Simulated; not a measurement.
# SrSi: the cost of one run

Method: DFT PBEsol, scalar-relativistic, plane waves, PAW.

2 further runs of the same task are left out: 1 that didn't finish, 1 set aside as unsound or not needed.

## 1. The structure to begin with

It takes space group Cmcm (No. 63, orthorhombic). Conventional cell: a = 4.830 Å, b = 11.330 Å, c = 4.040 Å, α = 90.00°, β = 90.00°, γ = 90.00°. Sr (site symmetry m2m) is surrounded by 7 Si at 3.26 to 3.36 Å. Around Si (site symmetry m2m) lie 2 Si at 2.51 Å and 7 Sr at 3.26 to 3.36 Å.

Structure file:

```cif
data_structure
_symmetry_space_group_name_H-M 'P 1'
_symmetry_Int_Tables_number 1
_cell_length_a 6.1583
_cell_length_b 6.1583
_cell_length_c 4.0400
_cell_angle_alpha 90.000
_cell_angle_beta 90.000
_cell_angle_gamma 133.823
_cell_volume 110.54
loop_
_atom_site_label
_atom_site_type_symbol
_atom_site_fract_x
_atom_site_fract_y
_atom_site_fract_z
_atom_site_occupancy
Sr1 Sr 0.64000 0.36000 0.75000 1
Sr2 Sr 0.36000 0.64000 0.25000 1
Si1 Si 0.93400 0.06600 0.75000 1
Si2 Si 0.06600 0.93400 0.25000 1
```

The structure comes from the Crystallography Open Database.

## 2. A random distortion, cell strained

What differs from the listed cell: strain xx, yy, zz, yz, xz, xy = +0.0, +2.9, +1.7, -2.0, -0.3, +0.0 %; atoms moved by 0.03 Å root mean square, at most 0.05 Å.

input.yaml

```yaml
crystal:
  lattice:
    - [2.4151995, -5.82990545, 0.10554785]
    - [2.4128202, 5.82889115, -0.12105215]
    - [-0.0129684, -0.0808, 4.1094476]
  atoms:
    - { symbol: Sr, position: [0.6390134292, 0.3619472333, 0.744210396] }
    - { symbol: Sr, position: [0.3609319694, 0.6394862501, 0.2473292079] }
    - { symbol: Si, position: [0.9288094873, 0.0612402022, 0.7594009901] }
    - { symbol: Si, position: [0.0712442315, 0.9373271971, 0.2490594059] }
basis:
  ecutwfc: 420
kpoints:
  mp_grid: { grid: [8, 8, 10] }
hamiltonian:
  xc: pbesol
scf:
  occupations: { method: gaussian, width: 0.1 }
output:
  forces: true
  stress: true
  eigenvalues: true
```

Run with:

```console
$ dft run input.yaml --threads 1 --pin off --max-ram 1331MiB --backend cpu --events-out ev --progress --plain --runs-dir out
```

**Question.** How long does this run take on 1 thread of an Arm CPU, shared host, and how much memory does it need?

About 68 s, with a peak of 0.78 GiB.
